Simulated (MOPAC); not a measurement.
# SnH3S3F (SMILES [F][Sn]([SH])([SH])[SH]) at PM6-D3H4

Aim: the vertical ionisation energy of SnH3S3F at PM6-D3H4, from 2 runs. 

The results are computed with MOPAC 23.2.5.

5 further runs of the same task are left out: 5 set aside as unsound or not needed.

## (1) Starting point

The species is SnH3S3F (8 atoms), meant as a singlet with charge 0. As SMILES, `[F][Sn]([SH])([SH])[SH]`. Geometry: optimised at PM6-D3H4. This is one conformer, not always the lowest.

Bond lengths: F1–Sn2 1.979 Å, Sn2–S3 2.412 Å, Sn2–S4 2.408 Å, Sn2–S5 2.407 Å, S3–H6 1.360 Å, S4–H7 1.358 Å, S5–H8 1.359 Å. Angles: F1–Sn2–S3 102.1°, F1–Sn2–S4 110.1°, F1–Sn2–S5 103.2°, S3–Sn2–S4 111.2°, S3–Sn2–S5 116.5°, S4–Sn2–S5 112.7°, Sn2–S3–H6 97.6°, Sn2–S4–H7 98.2°, Sn2–S5–H8 97.3°.

## (2) Vibrational wavenumbers at PM6-D3H4

File calc.mop:

```
THERMO(298,398,100) FORCE PM6-D3H4 THREADS=1 AUX(PRECISION=6)
PM6-D3H4 frequencies

F     -1.321661 +1    -0.245104 +1     1.402203 +1
Sn    -0.175467 +1    -0.028076 +1    -0.197012 +1
S      2.008515 +1     0.274213 +1     0.782166 +1
S     -0.850625 +1     1.921298 +1    -1.439375 +1
S     -0.535048 +1    -2.075045 +1    -1.410363 +1
H      1.661694 +1     0.025327 +1     2.073092 +1
H     -0.165451 +1     2.851921 +1    -0.726058 +1
H     -1.359289 +1    -2.669070 +1    -0.507111 +1
```

Started as:

```console
$ mopac calc.mop
```

calc.out:

```text
MOPAC v23.2.5
PM6-D3H4 CALCULATION RESULTS
[...]
           Empirical Formula: H3 F Sn S3  =     8 atoms
      MOLECULAR POINT GROUP   :   C1
[...]
 DIPOLE           X         Y         Z       TOTAL
 POINT-CHG.    -0.586     1.032    -0.228     1.208
 HYBRID         0.764    -0.289     0.119     0.826
 SUM            0.178     0.742    -0.109     0.771
          GRADIENT NORM =   0.07659
[...]
          ZERO POINT ENERGY      18.266 KCAL/MOL
[...]
 FREQUENCY            75.18         Sn2 -- S 4         +52.5% (252.3%)      0.6%
[...]
 FREQUENCY            80.76         Sn2 -- S 4         +46.0% (214.4%)      2.0%
[...]
 FREQUENCY           716.65         S 5 -- H 8         +59.5% ( 76.9%)      0.8%
[...]
 FREQUENCY          2646.87         S 5 -- H 8         +61.4% ( 78.4%)    100.0%
[...]
 FREQUENCY          2648.49         S 3 -- H 6         +61.5% ( 78.4%)    100.0%
[...]
 FREQUENCY          2655.72         S 4 -- H 7         +99.8% ( 99.9%)    100.0%
[...]
   TEMP. (K)   PARTITION FUNCTION   H.O.F.    ENTHALPY  HEAT CAPACITY ENTROPY
                                   KCAL/MOL   CAL/MOLE    CAL/K/MOL  CAL/K/MOL
 298.00  VIB.     0.3006D+04                  4476.8892    23.3286    30.9377
         ROT.     0.6832D+06                   888.2803     2.9808    29.6781
         INT.     0.2054D+10                  5365.1695    26.3094    60.6158
         TRA.     0.3525D+28                  1480.4672     4.9680    42.2865
         TOT.                      -96.192    6845.6366    31.2774   102.9023
 298.00  VIB.     0.3006D+04                  4476.8892    23.3286    30.9377
         ROT.     0.6832D+06                   888.2803     2.9808    29.6781
[...]
           FORCE CONSTANT IN CARTESIAN COORDINATES (Millidynes/A)
    ATOM   CHEMICAL       X               Y               Z
   NUMBER   SYMBOL  FORCE CONSTANT  FORCE CONSTANT  FORCE CONSTANT
      1       F        3.393406        0.108929        0.109315
      2      Sn        4.184642        3.856449        3.867605
      3       S        3.908730        2.968080        0.148733
      4       S        0.419368        3.392129        3.278703
      5       S        3.949260        0.835844        2.284353
      6       H        3.523268        0.740475        0.066854
      7       H        0.052701        2.552760        1.751804
      8       H        3.530662        0.164718        0.639147
[...]
 * JOB ENDED NORMALLY *
[...]
```

Run time: 0.34 s. Hardware: 1 thread of Arm Neoverse V2, shared host.

## (3) The doublet cation: the energy at PM6-D3H4

File run.mop:

```
PM6-D3H4 1SCF DOUBLET CHARGE=1 DISP AUX(PRECISION=6) T=10M THREADS=1
PM6-D3H4 energy

F -1.321661 1 -0.245104 1 1.402203 1
Sn -0.175467 1 -0.028076 1 -0.197012 1
S 2.008515 1 0.274213 1 0.782166 1
S -0.850625 1 1.921298 1 -1.439375 1
S -0.535048 1 -2.075045 1 -1.410363 1
H 1.661694 1 0.025327 1 2.073092 1
H -0.165451 1 2.851921 1 -0.726058 1
H -1.359289 1 -2.669070 1 -0.507111 1
```

Started as:

```console
$ mopac run.mop
```

run.out:

```text
MOPAC v23.2.5
PM6-D3H4 CALCULATION RESULTS
[...]
           Empirical Formula: H3 F Sn S3  =     8 atoms
      MOLECULAR POINT GROUP   :   C1
[...]
     SCF FIELD WAS ACHIEVED
[...]
                              SUM =        123.74121 KCAL/MOL = FINAL HEAT OF FORMATION
          TOTAL ENERGY            =      -1102.42997 EV
          ELECTRONIC ENERGY       =      -2884.99686 EV
          CORE-CORE REPULSION     =       1782.56689 EV
          COSMO AREA              =        164.50 SQUARE ANGSTROMS
          COSMO VOLUME            =        164.55 CUBIC ANGSTROMS
          IONIZATION POTENTIAL    =         13.775091 EV
          ALPHA SOMO LUMO (EV)    =        -13.796 -6.924
          BETA  SOMO LUMO (EV)    =        -13.775 -8.957
          NO. OF ALPHA ELECTRONS  =         16
          NO. OF BETA  ELECTRONS  =         15
          MOLECULAR WEIGHT        =        236.8921         POINT GROUP:  C1
[...]
                             CARTESIAN COORDINATES
   1    F       -1.321661000    -0.245104000     1.402203000
   2   Sn       -0.175467000    -0.028076000    -0.197012000
   3    S        2.008515000     0.274213000     0.782166000
   4    S       -0.850625000     1.921298000    -1.439375000
   5    S       -0.535048000    -2.075045000    -1.410363000
   6    H        1.661694000     0.025327000     2.073092000
   7    H       -0.165451000     2.851921000    -0.726058000
   8    H       -1.359289000    -2.669070000    -0.507111000
           Empirical Formula: H3 F Sn S3  =     8 atoms
      MOLECULAR POINT GROUP   :   C1
[...]
              NET ATOMIC CHARGES AND DIPOLE CONTRIBUTIONS
  ATOM NO.   TYPE          CHARGE      No. of ELECS.   s-Pop       p-Pop       d-Pop
    1          F          -0.502800        7.5028     1.97956     5.52324
    2         Sn           1.421893        2.5781     1.18904     1.38907
    3          S          -0.423597        6.4236     1.94054     4.33668     0.14637
    4          S          -0.404203        6.4042     1.93962     4.31953     0.14506
    5          S           0.203560        5.7964     1.92005     3.70188     0.17450
    6          H           0.239613        0.7604     0.76039
    7          H           0.240105        0.7599     0.75990
    8          H           0.225430        0.7746     0.77457
 DIPOLE           X         Y         Z       TOTAL
 POINT-CHG.    -0.191    -5.409    -2.647     6.025
 HYBRID         0.236     0.136    -0.724     0.774
 SUM            0.045    -5.273    -3.372     6.259
[...]
                    (S**2)  =    0.758429
[...]
 * JOB ENDED NORMALLY *
[...]
```

Wall time 0.04 s (1 thread of Arm Neoverse V2, shared host).

## (4) Summary of results

Level: PM6-D3H4.

```
                                          quantity           value
                run 2, PM6-D3H4: heat of formation  -96.2 kcal/mol
       run 2, PM6-D3H4: lowest harmonic wavenumber         75 cm⁻¹
      run 2, PM6-D3H4: highest harmonic wavenumber       2656 cm⁻¹
                run 2, PM6-D3H4: zero-point energy     76.4 kJ/mol
                      doublet cation: total energy    -40.51355 Eh
        doublet cation: HOMO energy (over α and β)       -13.78 eV
        doublet cation: LUMO energy (over α and β)        -8.96 eV
                 doublet cation: dispersion energy    -3.60 kJ/mol
                 doublet cation: heat of formation  123.7 kcal/mol
                              doublet cation: ⟨S²⟩           0.758
vertical ionisation energy (to the doublet cation)        9.537 eV
```

What this shows: Removing an electron at fixed nuclei costs 9.54 eV (920 kJ/mol). All 18 modes (run 2, PM6-D3H4) are real, so the shape is a minimum at this level.
